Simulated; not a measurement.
# Li2Os: the cost of one run

Program: an electronic-structure code. Level of theory: DFT PBE, scalar-relativistic, plane waves, PAW. These are calculated values, not measurements.

**1. Starting point**

The structure is tetragonal, space group I4/mmm (No. 139). Conventional cell: a = 3.640 Å, b = 3.640 Å, c = 5.970 Å, α = 90.00°, β = 90.00°, γ = 90.00°. Around Li (site symmetry 4mm) lie 1 Li at 1.11 Å. Around Os (site symmetry 4/mmm) lie 10 Li at 2.43 to 2.63 Å.

Structure file:

```
CELL_PARAMETERS angstrom
-1.81994 1.81994 2.98489
1.81994 -1.81994 2.98489
1.81994 1.81994 -2.98489
ATOMIC_POSITIONS crystal
Li 0.59300 0.59300 0.00000
Li 0.40700 0.40700 0.00000
Os 0.00000 0.00000 0.00000
```

This is candidate A: anti-CaC2 type (I4/mmm, No. 139).

(A quick probe on a coarse mesh, which set the mesh and smearing, is not shown.)

**3. A loose first relaxation (candidate A)**

input.yaml

```yaml
crystal:
  lattice:
    - [-1.8199432645, 1.8199432645, 2.9848940945]
    - [1.8199432645, -1.8199432645, 2.9848940945]
    - [1.8199432645, 1.8199432645, -2.9848940945]
  atoms:
    - { symbol: Li, position: [0.593, 0.593, 0.0] }
    - { symbol: Li, position: [0.407, 0.407, 0.0] }
    - { symbol: Os, position: [0.0, 0.0, 0.0] }
basis:
  ecutwfc: 420
kpoints:
  mp_grid: { grid: [6, 6, 6] }
hamiltonian:
  xc: pbe
scf:
  occupations: { method: gaussian, width: 0.1 }
  lower_state_search: "off"
output:
  forces: true
  stress: true
  eigenvalues: true
relax:
  adjacent_minimum: "off"
  f_tol: 0.04
  max_steps: 70
  cell: { stress_tol: 0.4 }
```

Launch:

```console
$ dft run input.yaml --threads 1 --pin off --max-ram 2560MiB --backend cpu --events-out ev --progress --plain --runs-dir out
```

Q: Estimate wall time and peak memory on 1 thread of Arm Neoverse V2, shared host.

About 54 s, with a peak of 0.38 GiB.
